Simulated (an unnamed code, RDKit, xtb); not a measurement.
**C5H6F2OS: ranking a sample of isomers**

Which of a sample of isomers of C5H6F2OS is the most stable in the gas at 298.15 K, and what are its properties? The sample is small against all isomers, and the most stable one of this formula need not be in it.

Plan: many cheap relaxations first (GFN2-xTB), then density-functional screening, relaxation at PBE-D3(BJ)/def2-SVP, vibrations (at GFN2-xTB) and a final energy. The numbers are computed, not measured.

### Step 1. Possible bonding patterns

Isomers were taken from a list of plausible structures; this is a sample, not all of them. That gives 14 candidates.

| label | SMILES | spin |
| --- | --- | --- |
| c284 | C=C1OC(F)(F)CCS1 | singlet |
| c313 | O=CC1(SC(F)F)CC1 | singlet |
| c315 | O=[S@@]1C=C(F)C[C@@H](F)C1 | singlet |
| c408 | C[C@@]1(F)C[S@@](=O)C=C1F | singlet |
| c443 | C=C(C=O)SCC(F)F | singlet |
| c548 | C=C[C@H](F)C(=S)OCF | singlet |
| c584 | O=[S@@]1C=CCC(F)(F)C1 | singlet |
| c642 | O=[S@@]1C=C(C(F)F)CC1 | singlet |
| c711 | FC/C=C/OC(=S)CF | singlet |
| c762 | C[S@](=O)C(F)(F)C1C=C1 | singlet |
| c802 | C[C@@]1(F)CC(F)=C[S@]1=O | singlet |
| c870 | O=C1C[C@@H](F)SC[C@H]1F | singlet |
| c874 | FC1(F)OCC12CSC2 | singlet |
| c993 | O=[S@@]1C=C[C@H](C(F)F)C1 | singlet |

Candidates are built by distance geometry, with a force field where one applies, in up to four conformers (letters a to d).

### Step 2. Search with GFN2-xTB

All 38 starts are relaxed the same way. One of them, c548d (taken from a list of plausible isomers, embedded by distance geometry and MMFF94), in full:

Input file start.xyz:

```xyz
15
c548d
C      1.534514    -1.157757     1.378112
C      0.810872    -0.689722     0.392573
C      0.746984     0.789473    -0.010591
C     -0.604415     1.412073     0.286631
C     -1.884214     2.401324     2.076643
F      1.781262     1.494241     0.708131
F     -1.703178     2.638624     3.412027
O     -0.691107     1.752418     1.617706
S     -1.838661     1.517384    -0.881604
H      1.521859    -2.267217     1.620663
H      2.199741    -0.578560     2.042700
H      0.158105    -1.361201    -0.157203
H      1.059545     0.891054    -1.091152
H     -2.741968     1.706018     2.029897
H     -2.087653     3.319243     1.572474
```

Started as:

```bash
$ xtb start.xyz --gfn 2 --opt
```

Standard output (excerpt; [...] marks lines left out):

```text
* xtb version 6.7.1
[...]
          :  # basis functions                  48          :
[...]
          :  # electrons                        52          :
[...]
          :  Hamiltonian                  GFN2-xTB          :
[...]
          :  net charge                          0          :
          :  unpaired electrons                  0          :
[...]
   *** convergence criteria satisfied after 12 iterations ***
[...]
   *** GEOMETRY OPTIMIZATION CONVERGED AFTER 15 ITERATIONS ***
[...]
   *** convergence criteria satisfied after 3 iterations ***
[...]
         ::                     SUMMARY                     ::
         :::::::::::::::::::::::::::::::::::::::::::::::::::::
         :: total energy             -30.488834136128 Eh    ::
         :: gradient norm              0.000293995130 Eh/a0 ::
         :: HOMO-LUMO gap              2.102261756197 eV    ::
         ::.................................................::
         :: SCC energy               -30.742924073396 Eh    ::
         :: -> isotropic ES            0.044089434365 Eh    ::
         :: -> anisotropic ES          0.000549652898 Eh    ::
         :: -> anisotropic XC         -0.002704851996 Eh    ::
         :: -> dispersion             -0.011072360953 Eh    ::
         :: repulsion energy           0.254089937267 Eh    ::
         :: add. restraining           0.000000000000 Eh    ::
         :: total charge               0.000000000000 e     ::
         :::::::::::::::::::::::::::::::::::::::::::::::::::::
[...]
        26        2.0000           -0.3921684             -10.6714 (HOMO)
        27                         -0.3149117              -8.5692 (LUMO)
[...]
     #   Z          covCN         q      C6AA      α(0)
     1   6          2.837    -0.073    29.805     8.947
     2   6          2.893    -0.037    28.925     8.818
     3   6          3.705     0.144    18.396     6.132
     4   6          2.856     0.204    23.674     7.975
     5   6          3.527     0.248    17.821     6.211
     6   9          0.785    -0.227    11.517     4.009
     7   9          0.784    -0.204    11.273     3.966
     8   8          1.727    -0.188    17.144     5.591
     9  16          1.044    -0.303   152.184    20.864
    10   1          0.926     0.063     2.167     2.302
    11   1          0.926     0.077     2.013     2.219
    12   1          0.926     0.059     2.208     2.324
    13   1          0.924     0.081     1.971     2.196
    14   1          0.923     0.078     2.000     2.212
[...]
     #   Z sym  total        # sym  WBO       # sym  WBO       # sym  WBO
 ---------------------------------------------------------------------------
     1   6      3.987 --     2      1.979    10      0.971    11      0.970
     2   6      3.981 --     1      1.979     3      0.967    12      0.963
     3   6      3.911 --     4      0.973     2      0.967     6      0.945
                            13      0.942
     4   6      3.922 --     9      1.662     8      1.188     3      0.973
     5   6      3.870 --     7      0.975     8      0.959    15      0.951
                            14      0.951
     6   9      1.029 --     3      0.945
     7   9      1.054 --     5      0.975
     8   8      2.396 --     4      1.188     5      0.959     9      0.175
     9  16      1.953 --     4      1.662     8      0.175
    10   1      0.996 --     1      0.971
    11   1      0.994 --     1      0.970
[...]
molecular dipole:
                 x           y           z       tot (Debye)
 q only:       -0.040      -0.616      -0.094
   full:       -0.046      -0.587      -0.170       1.558
molecular quadrupole (traceless):
[...]
          | TOTAL ENERGY              -30.488834136128 Eh   |
          | GRADIENT NORM               0.000293995130 Eh/α |
          | HOMO-LUMO GAP               2.102261756197 eV   |
           -------------------------------------------------
[...]
```

### Step 3. Distinct minima at GFN2-xTB

38 of the 38 relaxations converged; 1 ended on a minimum already found. 37 distinct structures remain, the lowest 22 here:

| label | start | SMILES after | spin | energy (kcal/mol) |
| --- | --- | --- | --- | --- |
| c284a | drawn | C=C1OC(F)(F)CCS1 | singlet | 0.0 |
| c870a | drawn | O=C1C[C@@H](F)SC[C@H]1F | singlet | 5.3 |
| c874a | drawn | FC1(F)OCC12CSC2 | singlet | 7.4 |
| c802a | drawn | C[C@@]1(F)CC(F)=C[S@]1=O | singlet | 17.3 |
| c802b | drawn | C[C@@]1(F)CC(F)=C[S@]1=O | singlet | 18.2 |
| c315b | drawn | O=[S@@]1C=C(F)C[C@@H](F)C1 | singlet | 18.3 |
| c584a | drawn | O=[S@@]1C=CCC(F)(F)C1 | singlet | 18.8 |
| c993a | drawn | O=[S@@]1C=C[C@H](C(F)F)C1 | singlet | 18.9 |
| c642a | drawn | O=[S@@]1C=C(C(F)F)CC1 | singlet | 19.6 |
| c315a | drawn | O=[S@@]1C=C(F)C[C@@H](F)C1 | singlet | 19.9 |
| c642c | drawn | O=[S@@]1C=C(C(F)F)CC1 | singlet | 20.2 |
| c408b | drawn | C[C@@]1(F)C[S@@](=O)C=C1F | singlet | 20.3 |
| c642d | drawn | O=[S@@]1C=C(C(F)F)CC1 | singlet | 20.4 |
| c642b | drawn | O=[S@@]1C=C(C(F)F)CC1 | singlet | 20.6 |
| c993b | drawn | O=[S@@]1C=C[C@H](C(F)F)C1 | singlet | 20.9 |
| c408a | drawn | C[C@@]1(F)C[S@@](=O)C=C1F | singlet | 20.9 |
| c584b | drawn | O=[S@@]1C=CCC(F)(F)C1 | singlet | 21.3 |
| c993d | drawn | O=[S@@]1C=C[C@H](C(F)F)C1 | singlet | 21.7 |
| c993c | drawn | O=[S@@]1C=C[C@H](C(F)F)C1 | singlet | 21.8 |
| c711b | drawn | FC/C=C/OC(=S)CF | singlet | 26.2 |
| c711c | drawn | FC/C=C/OC(=S)CF | singlet | 27.5 |
| c711d | drawn | FC/C=C/OC(=S)CF | singlet | 28.2 |

### Step 4. Screening with a density functional

A choice of the minima (the low ones first, few conformers of a pattern, up to a cap) and the lowest that fell apart get a single point at r2SCAN-D4/def2-SVP on the tight-binding geometry, and one at HF/STO-3G for comparison. The lowest singlets are also tried as triplets at the same geometry (label ending in t). Within 30 kcal/mol but not screened, among others: c642d, c642b, c993d, c993c, c711c, c711d, c548d, c313c. The first, c284a:

Input file input.yaml:

```yaml
crystal:
  periodic: [false, false, false]
  atoms:
    - {symbol: C, position_ang: [-1.265366, -2.343238, 2.131485]}
    - {symbol: C, position_ang: [-1.130230, -1.108229, 1.674289]}
    - {symbol: C, position_ang: [-1.690999, 0.209836, -0.210929]}
    - {symbol: C, position_ang: [-0.758786, 1.371872, 0.105698]}
    - {symbol: C, position_ang: [0.529534, 0.840842, 0.705685]}
    - {symbol: F, position_ang: [-1.113479, -0.577580, -1.176980]}
    - {symbol: F, position_ang: [-2.828227, 0.668632, -0.777641]}
    - {symbol: O, position_ang: [-2.082572, -0.564453, 0.837604]}
    - {symbol: S, position_ang: [0.163360, -0.047788, 2.261658]}
    - {symbol: H, position_ang: [-0.558553, -2.740380, 2.833973]}
    - {symbol: H, position_ang: [-2.093452, -2.956079, 1.826370]}
    - {symbol: H, position_ang: [-0.565597, 1.905581, -0.826598]}
    - {symbol: H, position_ang: [-1.274450, 2.036193, 0.802712]}
    - {symbol: H, position_ang: [1.028278, 0.149920, 0.024851]}
    - {symbol: H, position_ang: [1.209097, 1.648263, 0.970873]}
basis:
  gaussian:
    orbitals: def2-SVP
hamiltonian:
  xc: {name: r2SCAN}
  dispersion: d4
scf:
  lower_state_search: off
```

Started as:

```bash
$ dft run input.yaml --threads 4 --pin off --max-ram 7830MiB --events-out events.jsonl --progress --plain --runs-dir runs
```

Standard output (excerpt; [...] marks lines left out):

```text
Warning: RAYON_NUM_THREADS=4 ignored (pool sized by the plan → 4); use --threads N
Functional definition: r2SCAN
  name "r2SCAN"
[...]
1782 factors; their error is unknown
[...]
mean field -23578.49408351 eV, -866.4936754918 hartree, gradient 8.7e-6 eV, S^2 0.000000; 0 other end points of the search recorded, 0 dependent functions left out
reference -23578.49409281 eV, -866.4936758334 hartree; 39, 39 occupied and 121, 121 virtual orbitals, 1782 factors
Total energy: -23578.60834622 eV, -866.4978745690 hartree
Checks for a lower state left out: stability, starts, cluster_reference, orbital_swaps, neighbouring_geometries, increment
```

It took 2.7 s on 4 threads of Arm Neoverse V1, shared host; peak memory 0.23 GiB.

Relative energies in kcal/mol, each column from its lowest structure that stays in one piece:

| label | SMILES | spin | GFN2-xTB | HF/STO-3G | r2SCAN-D4/def2-SVP |
| --- | --- | --- | --- | --- | --- |
| c284a | C=C1OC(F)(F)CCS1 | singlet | 0.0 | 3.2 | 0.0 |
| c870a | O=C1C[C@@H](F)SC[C@H]1F | singlet | 5.3 | 3.3 | 2.1 |
| c874a | FC1(F)OCC12CSC2 | singlet | 7.4 | 0.0 | 20.2 |
| c711b | FC/C=C/OC(=S)CF | singlet | 26.2 | 68.4 | 38.1 |
| c584a | O=[S@@]1C=CCC(F)(F)C1 | singlet | 18.8 | 126.0 | 38.9 |
| c584b | O=[S@@]1C=CCC(F)(F)C1 | singlet | 21.3 | 128.2 | 39.8 |
| c993a | O=[S@@]1C=C[C@H](C(F)F)C1 | singlet | 18.9 | 127.5 | 40.7 |
| c642a | O=[S@@]1C=C(C(F)F)CC1 | singlet | 19.6 | 126.2 | 42.6 |
| c802a | C[C@@]1(F)CC(F)=C[S@]1=O | singlet | 17.3 | 122.9 | 42.9 |
| c642c | O=[S@@]1C=C(C(F)F)CC1 | singlet | 20.2 | 125.3 | 43.1 |
| c993b | O=[S@@]1C=C[C@H](C(F)F)C1 | singlet | 20.9 | 127.0 | 43.5 |
| c802b | C[C@@]1(F)CC(F)=C[S@]1=O | singlet | 18.2 | 123.8 | 43.5 |
| c315b | O=[S@@]1C=C(F)C[C@@H](F)C1 | singlet | 18.3 | 127.5 | 43.6 |
| c408b | C[C@@]1(F)C[S@@](=O)C=C1F | singlet | 20.3 | 126.3 | 44.8 |
| c408a | C[C@@]1(F)C[S@@](=O)C=C1F | singlet | 20.9 | 125.6 | 46.2 |
| c315a | O=[S@@]1C=C(F)C[C@@H](F)C1 | singlet | 19.9 | 128.9 | 46.5 |
| c870at | O=C1C[C@@H](F)SC[C@H]1F | triplet | – | – | 85.6 |
| c284at | C=C1OC(F)(F)CCS1 | triplet | – | – | 87.0 |
| c874at | FC1(F)OCC12CSC2 | triplet | – | – | 119.4 |

Measured from c284a, GFN2-xTB misplaces c315a by 27 kcal/mol against r2SCAN-D4/def2-SVP, so minima dropped on its energies alone could hide the lowest isomer.

### Step 5. Third filter: density-functional geometries

3 candidates are relaxed at PBE-D3(BJ)/def2-SVP (chosen among the lowest in one piece). The first, c284a:

Edit input.yaml of step 4 so:

```diff
@@ -19,8 +19,5 @@
 basis:
-  gaussian:
-    orbitals: def2-SVP
-hamiltonian:
-  xc: {name: r2SCAN}
-  dispersion: d4
-scf:
-  lower_state_search: off
+  gaussian: {orbitals: def2-SVP}
+hamiltonian: {xc: pbe, dispersion: d3bj}
+scf: {lower_state_search: off}
+relax: {f_tol: 0.006}
```

Started as:

```bash
$ dft run input.yaml --threads 4 --pin off --max-ram 7830MiB --events-out events.jsonl --progress --plain --runs-dir runs
```

Standard output (excerpt; [...] marks lines left out):

```text
Warning: RAYON_NUM_THREADS=4 ignored (pool sized by the plan → 4); use --threads N
[...]
Functional definition: PBE
  name "PBE"
[...]
1782 factors; their error is unknown
[...]
mean field -23566.95419926 eV, -866.0695925674 hartree, gradient 7.6e-6 eV, S^2 0.000000; 0 other end points of the search recorded, 0 dependent functions left out
[...]
reference -23566.95423252 eV, -866.0695937899 hartree; 39, 39 occupied and 121, 121 virtual orbitals, 1782 factors
relax step   1: F+E_penalty+E_count = -23567.37611011 eV  Δ(F+E_penalty+E_count) = +0.000e0 eV  max|allowed force component| = 1.017e0 eV/Å  Δτ_max = 0.0000 Å  (21 SCF iters, accepted)
[...]
relax step   3: F+E_penalty+E_count = -23567.47426727 eV  Δ(F+E_penalty+E_count) = -9.895e-3 eV  max|allowed force component| = 1.965e-1 eV/Å  Δτ_max = 0.0700 Å  (22 SCF iters, accepted)
[...]
Atom 6 at    -2.850791     0.667175    -0.767989 Å, force     0.002714    -0.000564     0.000213 eV/Å
Atom 7 at    -2.091609    -0.543025     0.877539 Å, force     0.001975     0.004281    -0.002313 eV/Å
Atom 8 at     0.196823    -0.059050     2.269749 Å, force     0.001698     0.001366     0.002619 eV/Å
Atom 9 at    -0.534060    -2.820632     2.796897 Å, force     0.002263     0.001248    -0.001092 eV/Å
Atom 10 at    -2.177945    -2.932051     1.847820 Å, force    -0.000912    -0.003263     0.000086 eV/Å
Atom 11 at    -0.552335     1.888568    -0.865999 Å, force    -0.000090    -0.000717    -0.000845 eV/Å
Atom 12 at    -1.287021     2.055750     0.767808 Å, force    -0.001211     0.000843     0.000355 eV/Å
Atom 13 at     1.092449     0.208311     0.013401 Å, force    -0.000197    -0.002004     0.000619 eV/Å
Atom 14 at     1.195302     1.702427     1.007937 Å, force     0.000458     0.001168    -0.000694 eV/Å
Dipole moment:     0.346754     0.269316     0.009595 e Å
Checks for a lower state left out: stability, starts, cluster_reference, orbital_swaps, neighbouring_geometries, increment
```

Wall time 17 s (4 threads of Arm Neoverse V1, shared host); peak memory 0.23 GiB.

Energy change by step (eV): 0.0000, -0.0883, -0.0982, -0.1017, -0.1016, -0.1024, -0.1028, -0.1029, -0.1029.

After the run. Bond lengths: C1–C2 1.346 Å, C3–C4 1.521 Å, C4–C5 1.524 Å, C3–F6 1.376 Å, C3–F7 1.352 Å, C2–O8 1.386 Å, C3–O8 1.390 Å, C2–S9 1.780 Å, C5–S9 1.836 Å, C1–H10 1.097 Å, C1–H11 1.099 Å, C4–H12 1.109 Å, C4–H13 1.108 Å, C5–H14 1.109 Å, C5–H15 1.107 Å. Some angles: C1–C2–O8 119.3°, C1–C2–S9 122.1°, O8–C2–S9 118.0°, C3–C4–C5 111.3°, C4–C3–F6 109.4°, C4–C3–F7 110.7°, C4–C3–O8 114.9°, F6–C3–F7 107.3°, F6–C3–O8 109.0°, F7–C3–O8 105.2°.

### Step 6. Ranking at PBE-D3(BJ)/def2-SVP

| label | spin | r2SCAN-D4/def2-SVP (kcal/mol) | PBE-D3(BJ)/def2-SVP, relaxed (kcal/mol) | time |
| --- | --- | --- | --- | --- |
| c284a | singlet | 0.0 | 0.0 | 17 s |
| c870a | singlet | 2.1 | 1.0 | 19 s |
| c874a | singlet | 20.2 | 17.2 | 38 s |

c284a: Bond lengths: C1–C2 1.346 Å, C3–C4 1.521 Å, C4–C5 1.524 Å, C3–F6 1.376 Å, C3–F7 1.352 Å, C2–O8 1.386 Å, C3–O8 1.390 Å, C2–S9 1.780 Å, C5–S9 1.836 Å, C1–H10 1.097 Å, C1–H11 1.099 Å, C4–H12 1.109 Å, C4–H13 1.108 Å, C5–H14 1.109 Å, C5–H15 1.107 Å. Some angles: C1–C2–O8 119.3°, C1–C2–S9 122.1°, O8–C2–S9 118.0°, C3–C4–C5 111.3°, C4–C3–F6 109.4°, C4–C3–F7 110.7°, C4–C3–O8 114.9°, F6–C3–F7 107.3°, F6–C3–O8 109.0°, F7–C3–O8 105.2°.

c870a: Bond lengths: C1–C2 1.530 Å, C2–C3 1.529 Å, C1–C5 1.538 Å, C4–C5 1.533 Å, C3–F6 1.389 Å, C5–F7 1.377 Å, C1–O8 1.214 Å, C3–S9 1.826 Å, C4–S9 1.826 Å, C2–H10 1.109 Å, C2–H11 1.110 Å, C3–H12 1.112 Å, C4–H13 1.107 Å, C4–H14 1.109 Å, C5–H15 1.117 Å. Some angles: C1–C2–C3 113.6°, C2–C1–C5 115.7°, C2–C1–O8 122.7°, C5–C1–O8 121.6°, C2–C3–F6 108.2°, C2–C3–S9 112.8°, F6–C3–S9 110.7°, C1–C5–C4 111.9°, C1–C5–F7 109.8°, C4–C5–F7 109.4°.

c874a: Bond lengths: C1–C3 1.541 Å, C2–C3 1.544 Å, C3–C4 1.536 Å, C3–C5 1.536 Å, C1–F6 1.360 Å, C1–F7 1.360 Å, C1–O8 1.388 Å, C2–O8 1.461 Å, C4–S9 1.856 Å, C5–S9 1.856 Å, C2–H10 1.110 Å, C2–H11 1.110 Å, C4–H12 1.108 Å, C4–H13 1.109 Å, C5–H14 1.108 Å, C5–H15 1.109 Å. Some angles: C1–C3–C2 83.1°, C1–C3–C4 120.7°, C1–C3–C5 120.7°, C2–C3–C4 119.0°, C2–C3–C5 119.0°, C4–C3–C5 96.6°, C3–C1–F6 115.9°, C3–C1–F7 115.9°, C3–C1–O8 94.0°, F6–C1–F7 106.3°.

### Step 7. Vibrations and thermal terms

The lowest few in one piece go on as finalists. In this search the thermal terms come from GFN2-xTB at its own nearest minimum. The first, c284a:

Input file start.xyz:

```xyz
15
c284a
C     -1.276340    -2.368871     2.126835
C     -1.111868    -1.110258     1.677726
C     -1.700609     0.208316    -0.224513
C     -0.757178     1.360468     0.087266
C      0.537726     0.861011     0.717350
F     -1.113988    -0.624748    -1.148777
F     -2.850791     0.667175    -0.767989
O     -2.091609    -0.543025     0.877539
S      0.196823    -0.059050     2.269749
H     -0.534060    -2.820632     2.796897
H     -2.177945    -2.932051     1.847820
H     -0.552335     1.888568    -0.865999
H     -1.287021     2.055750     0.767808
H      1.092449     0.208311     0.013401
H      1.195302     1.702427     1.007937
```

Started as:

```bash
$ xtb start.xyz --gfn 2 --ohess tight
```

Standard output (excerpt; [...] marks lines left out):

```text
* xtb version 6.7.1
[...]
          :  # basis functions                  48          :
[...]
          :  # electrons                        52          :
[...]
          :  Hamiltonian                  GFN2-xTB          :
[...]
          :  net charge                          0          :
          :  unpaired electrons                  0          :
[...]
   *** convergence criteria satisfied after 12 iterations ***
[...]
   *** GEOMETRY OPTIMIZATION CONVERGED AFTER 10 ITERATIONS ***
[...]
   *** convergence criteria satisfied after 3 iterations ***
[...]
         ::                     SUMMARY                     ::
         :::::::::::::::::::::::::::::::::::::::::::::::::::::
         :: total energy             -30.534375070585 Eh    ::
         :: gradient norm              0.000292343312 Eh/a0 ::
         :: HOMO-LUMO gap              3.721745599180 eV    ::
         ::.................................................::
         :: SCC energy               -30.773977771202 Eh    ::
         :: -> isotropic ES            0.051407418024 Eh    ::
         :: -> anisotropic ES         -0.000830992957 Eh    ::
         :: -> anisotropic XC         -0.004333933760 Eh    ::
         :: -> dispersion             -0.012209059024 Eh    ::
         :: repulsion energy           0.239602700616 Eh    ::
         :: add. restraining           0.000000000000 Eh    ::
         :: total charge               0.000000000000 e     ::
         :::::::::::::::::::::::::::::::::::::::::::::::::::::
[...]
        26        2.0000           -0.3890252             -10.5859 (HOMO)
        27                         -0.2522536              -6.8642 (LUMO)
[...]
molecular dipole:
                 x           y           z       tot (Debye)
 q only:        0.842       0.370       0.478
   full:        0.745       0.459       0.187       2.275
molecular quadrupole (traceless):
[...]
          | TOTAL ENERGY              -30.534375070587 Eh   |
          | TOTAL ENTHALPY            -30.422091124164 Eh   |
          | TOTAL FREE ENERGY         -30.465322419837 Eh   |
          | GRADIENT NORM               0.000292440991 Eh/α |
[...]
```

### Step 8. Zero-point energy and free-energy terms

As xtb prints them, at 298.15 K, with its own treatment of low modes:

| label | SMILES | spin | lowest mode (cm⁻¹) | zero-point (kcal/mol) | G − E (kcal/mol) |
| --- | --- | --- | --- | --- | --- |
| c284a | C=C1OC(F)(F)CCS1 | singlet | 68 | 64.5 | 43.3 |
| c870a | O=C1C[C@@H](F)SC[C@H]1F | singlet | 67 | 65.0 | 43.7 |
| c874a | FC1(F)OCC12CSC2 | singlet | 43 | 65.3 | 44.2 |

[end of part 1 of 2]
